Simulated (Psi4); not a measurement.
# SnH2F (SMILES [F][SnH2]): UCAM-B3LYP/def2-TZVPD (core potential, sweep point 6)

Aim: the vertical ionisation energy of SnH2F at UCAM-B3LYP/def2-TZVPD (core potential, sweep point 6), from 2 runs. 

The calculation is run with Psi4 1.11.

4 further runs of the same task are left out: 4 set aside as unsound or not needed.

### 1 The system as given

SnH2F: 4 atoms, total charge 0, spin state doublet. SMILES: `[F][SnH2]`. The coordinates come from a PBE0-D4/def2-TZVP relaxation.

Bond lengths: F1–Sn2 1.932 Å, Sn2–H3 1.726 Å, Sn2–H4 1.726 Å. Angles: F1–Sn2–H3 103.3°, F1–Sn2–H4 103.3°, H3–Sn2–H4 113.3°.

### 2 The energy at UCAM-B3LYP/def2-TZVPD (core potential, sweep point 6)

The input, job.dat:

```
memory 1600 MB

molecule {
  0 2
  F     -1.552600    -0.190000     0.640700
  Sn     0.028300    -0.242200    -0.468300
  H      1.184100    -1.054400     0.524100
  H      0.395700     1.426200    -0.716700
  units angstrom
  symmetry c1
}

set globals {
  basis def2-TZVPD
  reference uks
  puream true
  scf_type pk
  dft_radial_points 99
  dft_spherical_points 590
  maxiter 150
}

energy_value = energy("cam-b3lyp")
```

Launch:

```sh
$ psi4 -n 1 job.dat job.out
```

job.out:

```text
[...]
    !!!  WARNING: ECP capability is in beta. Please check occupations closely.  !!!
[...]
  Running in c1 symmetry.
[...]
  Nuclear repulsion =   71.224961374238049
[...]
  Multiplicity = 2
[...]
  Nalpha       = 17
  Nbeta        = 16
[...]
    Number of basis functions: 114
[...]
   @UKS iter   1:  -315.14872049235794   -1.40408e+00   6.24481e-03 DIIS/ADIIS
[...]
   @UKS iter   9:  -315.33597755022595   -7.23356e-08   6.20592e-07 DIIS
[...]
   @S^2 Observed:                7.533786162E-01
[...]
    Orbital Energies [Eh]
    ---------------------
    Alpha Occupied:
       1A    -24.703422     2A     -5.200870     3A     -3.545364
       4A     -3.542812     5A     -3.539386     6A     -1.218599
       7A     -1.123215     8A     -1.123037     9A     -1.119448
      10A     -1.118420    11A     -1.103324    12A     -0.604016
      13A     -0.471077    14A     -0.465740    15A     -0.455865
      16A     -0.403777    17A     -0.293548
    Alpha Virtual:
      18A     -0.005109    19A      0.020431    20A      0.045874
      21A      0.054033    22A      0.084732    23A      0.090444
      24A      0.093112    25A      0.096239    26A      0.106759
[...]
  @UKS Final Energy:  -315.33597755022595
   => Energetics <=
    Nuclear Repulsion Energy =             71.2249613742380490
    One-Electron Energy =                -659.1363752605456057
    Two-Electron Energy =                 293.8773430061178829
    DFT Exchange-Correlation Energy =     -21.3019066700363240
    Empirical Dispersion Energy =           0.0000000000000000
    VV10 Nonlocal Energy =                  0.0000000000000000
    Total Energy =                       -315.3359775502259481
[...]
 Multipole Moments:
 ------------------------------------------------------------------------------------
     Multipole            Electronic (a.u.)      Nuclear  (a.u.)        Total (a.u.)
 ------------------------------------------------------------------------------------
 L = 1.  Multiply by 2.5417464519 to convert [e a0] to [Debye]
 Dipole X            :         12.2418603          -11.3966557            0.8452045
 Dipole Y            :         -1.7698424            1.6850364           -0.0848059
 Dipole Z            :        -11.3183268           10.6115281           -0.7067987
 Magnitude           :                                                    1.1050462
[...]
```

Wall time 16 s (1 thread of AMD EPYC 9R45 (Zen 5), shared host); peak memory 0.81 GiB.

### 3 The singlet cation, same level

The input, calc.in:

```
memory 1600 MB

molecule mol {
  1 1
  F     -1.552600    -0.190000     0.640700
  Sn     0.028300    -0.242200    -0.468300
  H      1.184100    -1.054400     0.524100
  H      0.395700     1.426200    -0.716700
  symmetry c1
}

set {
  puream true
  scf_type pk
  dft_radial_points 99
  dft_spherical_points 590
}

energy("cam-b3lyp/def2-TZVPD")
```

Launch:

```sh
$ psi4 -i calc.in -o calc.out -n 1
```

calc.out:

```text
[...]
    !!!  WARNING: ECP capability is in beta. Please check occupations closely.  !!!
[...]
  Running in c1 symmetry.
[...]
  Nuclear repulsion =   71.224961374238049
[...]
  Multiplicity = 1
[...]
  Nalpha       = 16
  Nbeta        = 16
[...]
    Number of basis functions: 114
[...]
   @RKS iter   1:  -314.86652579678025   -1.12189e+00   5.56254e-03 ADIIS/DIIS
[...]
   @RKS iter   9:  -314.99805556274032   -3.13590e-08   2.99076e-07 DIIS
[...]
    Orbital Energies [Eh]
    ---------------------
    Doubly Occupied:
       1A    -24.948361     2A     -5.495299     3A     -3.845422
       4A     -3.834132     5A     -3.830828     6A     -1.468083
       7A     -1.418929     8A     -1.417306     9A     -1.413295
      10A     -1.406390    11A     -1.377032    12A     -0.849253
      13A     -0.699900    14A     -0.699260    15A     -0.685706
      16A     -0.640425
[...]
  @RKS Final Energy:  -314.99805556274032
   => Energetics <=
    Nuclear Repulsion Energy =             71.2249613742380490
    One-Electron Energy =                -650.1891738478291245
    Two-Electron Energy =                 285.0854368595332176
    DFT Exchange-Correlation Energy =     -21.1192799486825002
    Empirical Dispersion Energy =           0.0000000000000000
    VV10 Nonlocal Energy =                  0.0000000000000000
    Total Energy =                       -314.9980555627403191
[...]
 Multipole Moments:
 ------------------------------------------------------------------------------------
     Multipole            Electronic (a.u.)      Nuclear  (a.u.)        Total (a.u.)
 ------------------------------------------------------------------------------------
 L = 1.  Multiply by 2.5417464519 to convert [e a0] to [Debye]
 Dipole X            :         12.6155696          -11.3966557            1.2189138
 Dipole Y            :         -1.8515060            1.6850364           -0.1664695
 Dipole Z            :        -11.7189800           10.6115281           -1.1074519
 Magnitude           :                                                    1.6552682
[...]
```

It took 11 s on 1 thread of AMD EPYC 9R45 (Zen 5), shared host; peak memory 0.81 GiB.

### 4 Results

Level: UCAM-B3LYP/def2-TZVPD (core potential, sweep point 6).

```
                                          quantity          value
                       doublet SnH2F: total energy  -315.33598 Eh
                      doublet SnH2F: dipole moment         2.81 D
 doublet SnH2F: HOMO energy (highest over α and β)       -7.99 eV
  doublet SnH2F: LUMO energy (lowest over α and β)       -2.80 eV
                               doublet SnH2F: ⟨S²⟩          0.753
                      singlet cation: total energy  -314.99806 Eh
                       singlet cation: HOMO energy      -17.43 eV
                       singlet cation: LUMO energy      -10.39 eV
                     singlet cation: HOMO–LUMO gap        7.03 eV
vertical ionisation energy (to the singlet cation)       9.195 eV
```

**Reading.** Removing an electron at fixed nuclei costs 9.20 eV (212 kcal/mol). 
